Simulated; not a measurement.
**Si2As: one candidate of a structure search**

Where does this trial cell of Si2As go when cell and atoms are let free?

Program: an electronic-structure code. Level of theory: DFT PBE, scalar-relativistic, plane waves, PAW. These are calculated values, not measurements.

### Step 1. The structure to begin with

It takes space group P6/mmm (No. 191, hexagonal). The conventional cell has a = 4.083 Å, b = 4.083 Å, c = 4.493 Å, α = 90.00°, β = 90.00°, γ = 120.00°. Si (site symmetry -6m2) has 3 Si at 2.36 Å as nearest neighbours. As (site symmetry 6/mmm) is surrounded by 12 Si at 3.26 Å.

As a file:

```
Si As
1.0
     4.08326    0.00000    0.00000
    -2.04163    3.53621    0.00000
     0.00000    0.00000    4.49252
Si As
2 1
Direct
  0.33333 0.66667 0.50000
  0.66667 0.33333 0.50000
  0.00000 0.00000 0.00000
```

A structure generator made this guess: species swapped into a database cell of BaSi2 (P6/mmm, No. 191), with As on the Ba sites. Its size is a rough estimate.

### Step 2. The guess as it stands, on a coarse mesh

File input.yaml:

```yaml
crystal:
  lattice:
    - [4.08326354, 0.0, 0.0]
    - [-2.04163177, 3.53620996, 0.0]
    - [0.0, 0.0, 4.49252056]
  atoms:
    - { symbol: Si, position: [0.33333333, 0.66666667, 0.5] }
    - { symbol: Si, position: [0.66666667, 0.33333333, 0.5] }
    - { symbol: As, position: [0.0, 0.0, 0.0] }
basis:
  ecutwfc: 420
kpoints:
  mp_grid: { grid: [6, 6, 4] }
hamiltonian:
  xc: pbe
scf:
  occupations: { method: gaussian, width: 0.1 }
  lower_state_search: "off"
output:
  forces: true
  stress: true
  eigenvalues: true
```

The run is started by

```bash
> dft run input.yaml --threads 1 --pin off --max-ram 2560MiB --backend cpu --events-out ev --progress --plain --runs-dir out
```

Log, cut to the lines that bear on the results:

```text
[...]
SCF converged after 7 iterations
Free energy (F): -6125.619138 eV
[...]
E sigma→0 (E₀):  -6125.613865 eV
Entropy (-TS):   -0.010546 eV (-3.515 meV/atom)
Fermi energy:    7.182123 eV
[...]
--- Forces (eV/Å), atoms counted from 1 ---
  atom   1  Si     0.00000000    -0.00000000     0.00000000
  atom   2  Si    -0.00000000     0.00000000     0.00000000
  atom   3  As     0.00000000     0.00000000     0.00000000
[...]
--- Stress (GPa, compression-positive) ---
       -6.442365       0.000000      -0.000000
       -0.000000      -6.442365      -0.000000
       -0.000000      -0.000000      -7.633855
  P = ⅓ Tr σ = -6.8395 GPa (-68.395 kbar)
--- Band table (eV; the first three rows and the last of 21) ---
  k-point 0: bands = ["-28.5068", "-28.5068", "-28.4977", "-28.4977", "-28.4954", "-5.3341", "-0.8530", "3.1467", "5.0758", "5.0758", "6.5306", "6.5306", "6.8924", "10.6351", "10.9331", "11.6430"]
[...]
```

It took 0.78 s on 1 thread of Intel Xeon 6975P-C (Granite Rapids), shared host; peak memory 0.37 GiB.

From the probe: pressure -6.8 GPa, largest force 0.00 eV/Å, gap on this mesh none (metal). A cheap, loose relaxation comes first.

### Step 3. Coarse relaxation

Changes to input.yaml since step 2:

```diff
@@ -22 +22,6 @@
   eigenvalues: true
+relax:
+  adjacent_minimum: "off"
+  f_tol: 0.04
+  max_steps: 70
+  cell: { stress_tol: 0.4 }
```

The run is started by

```bash
> dft run input.yaml --threads 1 --pin off --max-ram 2560MiB --backend cpu --events-out ev --progress --plain --runs-dir out
```

Log:

```text
Warning: RAYON_NUM_THREADS=1 ignored (pool sized by the plan → 1); use --threads N
Engine: dft, x86_64-unknown-linux-gnu
Pseudopotentials: kind: paw
Pseudopotential: Si, paw, valence charge 4, recommended cutoff 420 eV (normal), Si.paw
Pseudopotential: As, paw, valence charge 15, recommended cutoff 420 eV (normal), As.paw
Functional definition: PBE
  parameter kappa = 0.804
  parameter beta = 0.06672455060314922
  exchange = pbe_x(kappa = kappa, mu = beta*pi^2/3)
  correlation = pbe_c(beta = beta)
Crystal: 3 atoms, lattice volume = 64.869 Å³
Basis set: ecut = 420 eV, 1275 PW (Γ), exchange–correlation on 60×60×64 points (8 copies of the dense FFT grid, shifted against one another)
Bands: 16, of which v1, the nominal top of the filled ones, is band 12 counted from 1 (11 counted from 0)
Symmetry: 24 space group operations
Space group: P6/mmm (ITA 191), of the structure as read, at distance tolerance 4.0e-5 Å
k-points: 21 of 144
Non-local potential: Si, projectors of the file, l = 0: 2, l = 1: 2, l = 2: 2
Non-local potential: As, projectors of the file, l = 0: 2, l = 1: 2, l = 2: 3, l = 3: 1
PAW form: soft (Blöchl's): semilocal exchange-correlation on the pseudo side does not see the compensation charge
PAW one-centre angular grid: Si, 110 points (default); XC on 64 Gauss nodes
PAW one-centre angular grid: As, 590 points (default); XC on 64 Gauss nodes
Initial density: superposition of atomic densities (neutral atoms: chi_scale 0, normalization atom), corrected by the library's trained network
Initial wavefunctions: pseudopotential atomic-orbital guess
Functional: x = pbe(κ = 0.804, μ = 0.2195149727645171), c = pbe(β = 0.06672455060314922)
SCF iter   1: F=—  HF=-6125.622574 eV  |F-HF|=—  |Δ(HF+E_count)|=         —  Δρ=3.68e-3  dr2=2.38e-2  ethr=1.77e-3  ⟨swp⟩=5.8  Hψ=1857  notcnv=0
preconditioner: auto → Kerker (q_TF=auto, 2.295 Å⁻¹)  [metal: Δε(μ)=0.047 eV  Ē_g=7.843 eV  σ=0.100 eV  W_gap=0.26  n_scr=20 (ndim 8)  ℏωp=16.6 eV  f_vac=0.000  D(μ)=2.25/eV (n_scr^D=20)]
SCF iter   2: F=—  HF=-6125.619273 eV  |F-HF|=—  |Δ(HF+E_count)|=   3.30e-3  Δρ=1.48e-3  dr2=2.17e-3  ethr=1.04e-4  ⟨swp⟩=1.0  Hψ=505  notcnv=0  defer=1
SCF iter   3: F=—  HF=-6125.619085 eV  |F-HF|=—  |Δ(HF+E_count)|=   1.88e-4  Δρ=6.82e-4  dr2=3.51e-4  ethr=9.44e-6  ⟨swp⟩=2.0  Hψ=461  notcnv=0  defer=1
SCF iter   4: F=—  HF=-6125.619095 eV  |F-HF|=—  |Δ(HF+E_count)|=   9.99e-6  Δρ=3.01e-4  dr2=4.11e-5  ethr=1.52e-6  ⟨swp⟩=2.7  Hψ=583  notcnv=0  defer=1
SCF iter   5: F=—  HF=-6125.619138 eV  |F-HF|=—  |Δ(HF+E_count)|=   4.31e-5  Δρ=5.33e-5  dr2=2.99e-6  ethr=1.79e-7  ⟨swp⟩=2.3  Hψ=428  notcnv=0  defer=1
SCF iter   6: F=—  HF=-6125.619138 eV  |F-HF|=—  |Δ(HF+E_count)|=   4.34e-7  Δρ=1.41e-5  dr2=3.03e-7  ethr=1.30e-8  ⟨swp⟩=2.2  Hψ=562  notcnv=0  defer=1
SCF iter   7: F=-6125.619138 eV  HF=-6125.619138 eV  |F-HF|=7.27e-9  |Δ(HF+E_count)|=   2.27e-8  Δρ=3.49e-6  dr2=1.78e-8  ethr=4.35e-10  ⟨swp⟩=4.6  Hψ=1131  notcnv=0
SCF 1 converged in 7 iterations: F = -6125.619138 eV  dr2 = 1.78e-8
relax step   1: F+E_penalty+E_count = -6125.61913834 eV  Δ(F+E_penalty+E_count) = +0.000e0 eV  max|allowed force component| = 1.203e-16 eV/Å  Δτ_max = 0.0000 Å  P = -6.840 GPa  Ω = 64.869 Å³  (7 SCF iters, dr2 threshold 1.00e-7 eV, accepted)
Crystal: 3 atoms, lattice volume = 59.796 Å³
Basis set: ecut = 420 eV, 1179 PW (Γ), exchange–correlation on 60×60×64 points (8 copies of the dense FFT grid, shifted against one another)
Initial density: handed on by an earlier stage of this run
Initial wavefunctions: those handed on with the density
iter 1 solved again at ethr=7.56e-5 eV; its pass at ethr=3.10e-3 eV (dr2=1.74e-2 eV) is discarded
SCF iter   1: F=—  HF=-6125.807839 eV  |F-HF|=—  |Δ(HF+E_count)|=         —  Δρ=3.69e-3  dr2=1.77e-2  ethr=7.56e-5  ⟨swp⟩=1.0  Hψ=2184  notcnv=0
preconditioner: auto → none  [metal: Δε(μ)=0.012 eV  Ē_g=8.192 eV  σ=0.100 eV  W_gap=0.07  n_scr=8 (ndim 8)  ℏωp=17.3 eV  f_vac=0.000  D(μ)=3.31/eV (n_scr^D=28)]
SCF iter   2: F=—  HF=-6125.804070 eV  |F-HF|=—  |Δ(HF+E_count)|=   3.77e-3  Δρ=1.54e-3  dr2=2.08e-3  ethr=7.56e-5  ⟨swp⟩=1.3  Hψ=354  notcnv=0
SCF iter   3: F=—  HF=-6125.803731 eV  |F-HF|=—  |Δ(HF+E_count)|=   3.39e-4  Δρ=3.07e-4  dr2=6.19e-5  ethr=9.05e-6  ⟨swp⟩=1.9  Hψ=396  notcnv=0
SCF iter   4: F=—  HF=-6125.803728 eV  |F-HF|=—  |Δ(HF+E_count)|=   2.67e-6  Δρ=6.47e-5  dr2=1.76e-6  ethr=2.69e-7  ⟨swp⟩=2.2  Hψ=444  notcnv=0
iter 5 did not close the SCF: its close was put off for the readings that it lacked (scf_convergence_deferred on its scf_iter line)
SCF iter   5: F=-6125.803730 eV  HF=-6125.803730 eV  |F-HF|=1.86e-9  |Δ(HF+E_count)|=   1.74e-6  Δρ=4.87e-6  dr2=1.44e-8  ethr=7.65e-9  ⟨swp⟩=2.0  Hψ=471  notcnv=0
SCF iter   6: F=-6125.803730 eV  HF=-6125.803730 eV  |F-HF|=6.31e-10  |Δ(HF+E_count)|=   2.43e-9  Δρ=8.28e-7  dr2=3.61e-10  ethr=6.27e-11  ⟨swp⟩=1.2  Hψ=1003  notcnv=0
SCF 2 converged in 6 iterations: F = -6125.803730 eV  dr2 = 3.61e-10
relax step   2: F+E_penalty+E_count = -6125.80372988 eV  Δ(F+E_penalty+E_count) = -1.846e-1 eV  max|allowed force component| = 8.789e-17 eV/Å  Δτ_max = 0.0000 Å  P = -3.624 GPa  Ω = 59.796 Å³  energy of the carried Pulay correction = +6.852e-4 eV  (6 SCF iters, dr2 threshold 3.00e-7 eV, accepted)
Crystal: 3 atoms, lattice volume = 55.719 Å³
Basis set: ecut = 420 eV, 1105 PW (Γ), exchange–correlation on 60×60×64 points (8 copies of the dense FFT grid, shifted against one another)
iter 1 solved again at ethr=1.05e-4 eV; its pass at ethr=3.10e-3 eV (dr2=2.41e-2 eV) is discarded
SCF iter   1: F=—  HF=-6125.907867 eV  |F-HF|=—  |Δ(HF+E_count)|=         —  Δρ=4.40e-3  dr2=2.43e-2  ethr=1.05e-4  ⟨swp⟩=1.0  Hψ=2189  notcnv=0
preconditioner: auto → none  [metal: Δε(μ)=0.043 eV  Ē_g=8.529 eV  σ=0.100 eV  W_gap=0.24  n_scr=8 (ndim 8)  ℏωp=17.9 eV  f_vac=0.000  D(μ)=4.35/eV (n_scr^D=58)]
SCF iter   2: F=—  HF=-6125.902067 eV  |F-HF|=—  |Δ(HF+E_count)|=   5.80e-3  Δρ=1.67e-3  dr2=2.03e-3  ethr=1.05e-4  ⟨swp⟩=1.9  Hψ=424  notcnv=0
SCF iter   3: F=—  HF=-6125.901700 eV  |F-HF|=—  |Δ(HF+E_count)|=   3.67e-4  Δρ=4.69e-4  dr2=1.51e-4  ethr=8.81e-6  ⟨swp⟩=1.8  Hψ=396  notcnv=0
SCF iter   4: F=—  HF=-6125.901674 eV  |F-HF|=—  |Δ(HF+E_count)|=   2.56e-5  Δρ=8.20e-5  dr2=2.47e-6  ethr=6.58e-7  ⟨swp⟩=2.6  Hψ=538  notcnv=0
SCF iter   5: F=—  HF=-6125.901675 eV  |F-HF|=—  |Δ(HF+E_count)|=   9.82e-7  Δρ=3.24e-5  dr2=3.36e-7  ethr=1.08e-8  ⟨swp⟩=2.0  Hψ=577  notcnv=0
SCF iter   6: F=-6125.901676 eV  HF=-6125.901676 eV  |F-HF|=9.30e-9  |Δ(HF+E_count)|=   2.56e-7  Δρ=4.92e-6  dr2=7.95e-9  ethr=1.30e-9  ⟨swp⟩=5.1  Hψ=1490  notcnv=0
SCF 3 converged in 6 iterations: F = -6125.901676 eV  dr2 = 7.95e-9
relax step   3: F+E_penalty+E_count = -6125.90167553 eV  Δ(F+E_penalty+E_count) = -9.795e-2 eV  max|allowed force component| = 1.480e-16 eV/Å  Δτ_max = 0.0000 Å  P = +0.180 GPa  Ω = 55.719 Å³  energy of the carried Pulay correction = +1.282e-3 eV  (6 SCF iters, dr2 threshold 3.00e-7 eV, accepted)
[... from here on, the SCF cycles and remarks between the steps are left out ...]
relax step   4: F+E_penalty+E_count = -6126.04435159 eV  Δ(F+E_penalty+E_count) = -1.427e-1 eV  max|allowed force component| = 7.401e-17 eV/Å  Δτ_max = 0.0000 Å  P = +1.286 GPa  Ω = 53.459 Å³  energy of the carried Pulay correction = +1.642e-3 eV  (6 SCF iters, dr2 threshold 3.00e-7 eV, accepted)
relax step   5: F+E_penalty+E_count = -6126.18788461 eV  Δ(F+E_penalty+E_count) = -1.435e-1 eV  max|allowed force component| = 1.480e-16 eV/Å  Δτ_max = 0.0000 Å  P = +1.803 GPa  Ω = 51.388 Å³  energy of the carried Pulay correction = +1.985e-3 eV  (6 SCF iters, dr2 threshold 3.00e-7 eV, accepted)
relax step   6: F+E_penalty+E_count = -6126.19019901 eV  Δ(F+E_penalty+E_count) = -2.314e-3 eV  max|allowed force component| = 1.041e-16 eV/Å  Δτ_max = 0.0000 Å  P = +1.083 GPa  Ω = 50.501 Å³  energy of the carried Pulay correction = +2.152e-3 eV  (6 SCF iters, dr2 threshold 3.00e-7 eV, accepted)
relax step   7: F+E_penalty+E_count = -6126.14881323 eV  Δ(F+E_penalty+E_count) = +4.139e-2 eV  max|allowed force component| = 1.295e-16 eV/Å  Δτ_max = 0.0000 Å  P = -5.423 GPa  Ω = 55.633 Å³  energy of the carried Pulay correction = +1.354e-3 eV  (6 SCF iters, dr2 threshold 3.00e-7 eV, rejected (line search))
relax step   8: F+E_penalty+E_count = -6126.22456589 eV  Δ(F+E_penalty+E_count) = -3.437e-2 eV  max|allowed force component| = 1.584e-16 eV/Å  Δτ_max = 0.0000 Å  P = -0.192 GPa  Ω = 51.547 Å³  energy of the carried Pulay correction = +1.976e-3 eV  (7 SCF iters, accepted)
relax step   9: F+E_penalty+E_count = -6126.22477914 eV  Δ(F+E_penalty+E_count) = -2.133e-4 eV  max|allowed force component| = 1.850e-16 eV/Å  Δτ_max = 0.0000 Å  P = +0.297 GPa  Ω = 51.440 Å³  energy of the carried Pulay correction = +1.989e-3 eV  (6 SCF iters, dr2 threshold 3.00e-7 eV, accepted)
relax step  10: F+E_penalty+E_count = -6126.22528242 eV  Δ(F+E_penalty+E_count) = -5.033e-4 eV  max|allowed force component| = 1.133e-16 eV/Å  Δτ_max = 0.0000 Å  P = +0.043 GPa  Ω = 51.511 Å³  energy of the carried Pulay correction = +1.979e-3 eV  (6 SCF iters, dr2 threshold 3.00e-7 eV, accepted)
Basis set: ecut = 420 eV, 983 PW (Γ), exchange–correlation on 60×60×48 points (8 copies of the dense FFT grid, shifted against one another)
Initial wavefunctions: pseudopotential atomic-orbital guess (no wavefunctions were taken with the density)
iter 1 solved again at ethr=7.12e-8 eV; its pass at ethr=3.10e-3 eV (dr2=1.64e-5 eV) is discarded
SCF iter   1: F=—  HF=-6126.224728 eV  |F-HF|=—  |Δ(HF+E_count)|=         —  Δρ=6.20e-5  dr2=3.11e-7  ethr=7.12e-8  ⟨swp⟩=3.0  Hψ=2690  notcnv=0
preconditioner: auto → none  [insulator: Δε(μ)=0.245 eV  Ē_g=8.840 eV  σ=0.100 eV  W_gap=0.92  n_scr=8 (ndim 8)  ℏωp=18.7 eV  f_vac=0.000  D(μ)=0.59/eV (n_scr^D=0)  ε∞_Penn≈5.5]
SCF iter   2: F=—  HF=-6126.224752 eV  |F-HF|=—  |Δ(HF+E_count)|=   2.34e-5  Δρ=3.44e-5  dr2=1.40e-7  ethr=1.35e-9  ⟨swp⟩=2.0  Hψ=571  notcnv=0
SCF iter   3: F=—  HF=-6126.224752 eV  |F-HF|=—  |Δ(HF+E_count)|=   3.40e-7  Δρ=1.04e-5  dr2=1.18e-8  ethr=6.08e-10  ⟨swp⟩=2.0  Hψ=454  notcnv=0
iter 4 did not close the SCF: its close was put off for the readings that it lacked (scf_convergence_deferred on its scf_iter line)
SCF iter   4: F=-6126.224752 eV  HF=-6126.224752 eV  |F-HF|=1.11e-10  |Δ(HF+E_count)|=   3.62e-8  Δρ=1.33e-6  dr2=5.71e-10  ethr=5.13e-11  ⟨swp⟩=2.0  Hψ=574  notcnv=0
iter 5 did not close the SCF: its close was put off for the readings that it lacked (scf_convergence_deferred on its scf_iter line)
SCF iter   5: F=-6126.224752 eV  HF=-6126.224752 eV  |F-HF|=5.46e-12  |Δ(HF+E_count)|=  3.09e-10  Δρ=1.17e-7  dr2=9.01e-12  ethr=2.48e-12  ⟨swp⟩=2.0  Hψ=445  notcnv=0
SCF iter   6: F=-6126.224752 eV  HF=-6126.224752 eV  |F-HF|=0.00e0  |Δ(HF+E_count)|=  1.82e-12  Δρ=3.30e-8  dr2=1.62e-13  ethr=1.00e-12  ⟨swp⟩=2.0  Hψ=951  notcnv=0
SCF 11 converged in 6 iterations: F = -6126.224752 eV  dr2 = 1.62e-13
relax step  11: F+E_penalty+E_count = -6126.22475216 eV  Δ(F+E_penalty+E_count) = +5.303e-4 eV  max|allowed force component| = 1.133e-16 eV/Å  Δτ_max = 0.0000 Å  P = +0.031 GPa  Ω = 51.511 Å³  stress off target by 4.91e-2 GPa  SCF on the basis re-selected at this cell (its energy is not comparable with the rows above)  (6 SCF iters)
basis re-selected at this cell: Δ(F+E_penalty+E_count) = +5.303e-4 eV, ΔP = -0.012 GPa vs the last step (what re-selecting the basis moved, of the pressure what is left beyond the Pulay correction that the steps carried, after the strain that the cell walked since its last selection, with what the two solves' SCF thresholds leave and, on support functions, any second-order correction that the steps lacked; it is no measure of the basis error at this ecutwfc). The dense FFT grid was sized anew with the basis: this SCF ran on 30×30×24 points, the steps before it on 30×30×32, so part of this shift can come from that change (see relax.cell in the input reference). This SCF's stress stands 4.91e-2 GPa from its target on what of the cell is left free (relax.cell.stress_tol is 4.00e-1 GPa) and its largest allowed force component is 1.13e-16 eV/Å (relax.f_tol is 4.00e-2 eV/Å): within both
SCF converged after 6 iterations
Free energy (F): -6126.224752 eV
Harris-Foulkes:  -6126.224752 eV  (|F-HF|=0.00e0)
Internal energy: -6126.221812 eV  (E = F + TS)
E sigma→0 (E₀):  -6126.223282 eV
Entropy (-TS):   -0.002940 eV (-0.980 meV/atom)
Fermi energy:    10.181992 eV
--- Per-component energies (eV) ---
  E_band       = -197.274475
  E_kinetic    = 183.125229
  E_local      = -1926.832612  (includes V_loc(G=0)·N_el)
  E_nonlocal   = -619.764669
  E_hartree    = 1055.451007
  E_xc         = -190.392870
  E_vxc        = -173.760684  (∫ρ·V_xc dr)
  E_paw        = -2859.039448  (= ΣΔE_a)
  E_vpaw       = 229.056221  (= ΣTr[D̂ρ^β])
  E_aug_tail   = 0.000023  (compensation charges beyond the density's cutoff)
  E_ewald      = -1768.768473
  E_smearing   = -0.002940  (= −TS)
  E_closure    = 0.000000  (closes the sum)
  Σ components = -6126.224752   (vs F -6126.224752, Δ=0.00e0)
--- Forces (eV/Å), atoms counted from 1 ---
  atom   1  Si    -0.00000000     0.00000000    -0.00000000
  atom   2  Si     0.00000000    -0.00000000     0.00000000
  atom   3  As     0.00000000    -0.00000000     0.00000000
  max |Σ_I F_I| component: 4.63e-17 eV/Å
--- Stress (GPa, compression-positive) ---
        0.049089       0.000000      -0.000000
       -0.000000       0.049089       0.000000
       -0.000000       0.000000      -0.004744
  P = ⅓ Tr σ = 0.0311 GPa (0.311 kbar)
--- Band table (eV; the first three rows and the last of 21) ---
  k-point 0: bands = ["-25.6710", "-25.6710", "-25.6329", "-25.6329", "-25.6221", "-3.9198", "3.9743", "7.4384", "7.4384", "7.5632", "7.5632", "7.5773", "8.8123", "12.6077", "15.6086", "17.0209"]
  k-point 1: bands = ["-25.6709", "-25.6709", "-25.6338", "-25.6338", "-25.6192", "-3.2219", "1.8729", "7.8104", "7.8104", "7.9618", "8.2581", "8.2581", "9.4224", "13.1928", "14.1560", "14.1560"]
  k-point 2: bands = ["-25.6709", "-25.6709", "-25.6347", "-25.6347", "-25.6162", "-1.2385", "-1.1255", "8.2848", "8.2848", "9.3413", "9.7213", "9.7213", "10.5379", "10.6525", "11.3939", "11.3939"]
  k-point 20: bands = ["-25.6703", "-25.6703", "-25.6350", "-25.6350", "-25.6156", "0.0298", "2.2173", "2.2173", "3.5970", "5.2647", "5.2647", "11.7639", "14.2514", "14.2514", "14.5068", "14.5068"]
--- Relaxed structure (10 steps of the walk, 9 accepted, 1 SCFs on fresh bases) ---
  F+E_penalty+E_count = -6126.22475216 eV   max|allowed force component| = 1.133e-16 eV/Å   (the final SCF, on the basis selected at the relaxed cell)
  cell:  # Å, volume = 51.5107 Å³
    - [4.114121739193431, 1.0177459854495036e-32, 2.6748452181685664e-33]
    - [-2.0570608695967154, 3.5629339404033282, 1.4310581615532807e-33]
    - [2.942939394654178e-33, 3.5171714716598725e-33, 3.5140873180125203]
  atoms:
    - { symbol: Si, position: [0.33333333333333337, 0.6666666666666667, 0.5000000000000001] }
    - { symbol: Si, position: [0.6666666666666667, 0.33333333333333337, 0.5000000000000001] }
    - { symbol: As, position: [-7.1325802011854065e-34, 2.269296279615445e-34, 0.0] }
```

Wall time 8.9 s (1 thread of Intel Xeon 6975P-C (Granite Rapids), shared host); peak memory 0.39 GiB.

Step by step:

| step | energy from step 1 (eV/cell) | largest force component (eV/Å) | pressure (GPa) | volume (Å³) |
| --- | --- | --- | --- | --- |
| 1 | 0.0000 | 0.0000 | -6.84 | 64.87 |
| 2 | -0.1846 | 0.0000 | -3.62 | 59.80 |
| 3 | -0.2825 | 0.0000 | 0.18 | 55.72 |
| 4 | -0.4252 | 0.0000 | 1.29 | 53.46 |
| 5 | -0.5687 | 0.0000 | 1.80 | 51.39 |
| 6 | -0.5711 | 0.0000 | 1.08 | 50.50 |
| 7 | -0.5297 | 0.0000 | -5.42 | 55.63 |
| 8 | -0.6054 | 0.0000 | -0.19 | 51.55 |
| 9 | -0.6056 | 0.0000 | 0.30 | 51.44 |
| 10 | -0.6061 | 0.0000 | 0.04 | 51.51 |
| 11 | -0.6056 | 0.0000 | 0.03 | 51.51 |

Step 1 is the start. Step 11 repeats the geometry before it on a plane-wave basis chosen anew for that cell, so its energy need not be comparable with the rows above. Step 7 was tried and not accepted.

|  | before | after | change |
| --- | --- | --- | --- |
| a (Å) | 4.083 | 4.114 | +0.8 % |
| b (Å) | 4.083 | 4.114 | +0.8 % |
| c (Å) | 4.493 | 3.514 | -21.8 % |
| volume (Å³/atom) | 21.62 | 17.17 | -20.6 % |
| shortest distance (Å) | 2.357 | 2.375 | +0.8 % |
| space group (0.01 Å) | P6/mmm | P6/mmm | same |

Forces and stress were held to the start's 24 operations: a distortion of lower symmetry was not tested.

[end of part 1 of 2]
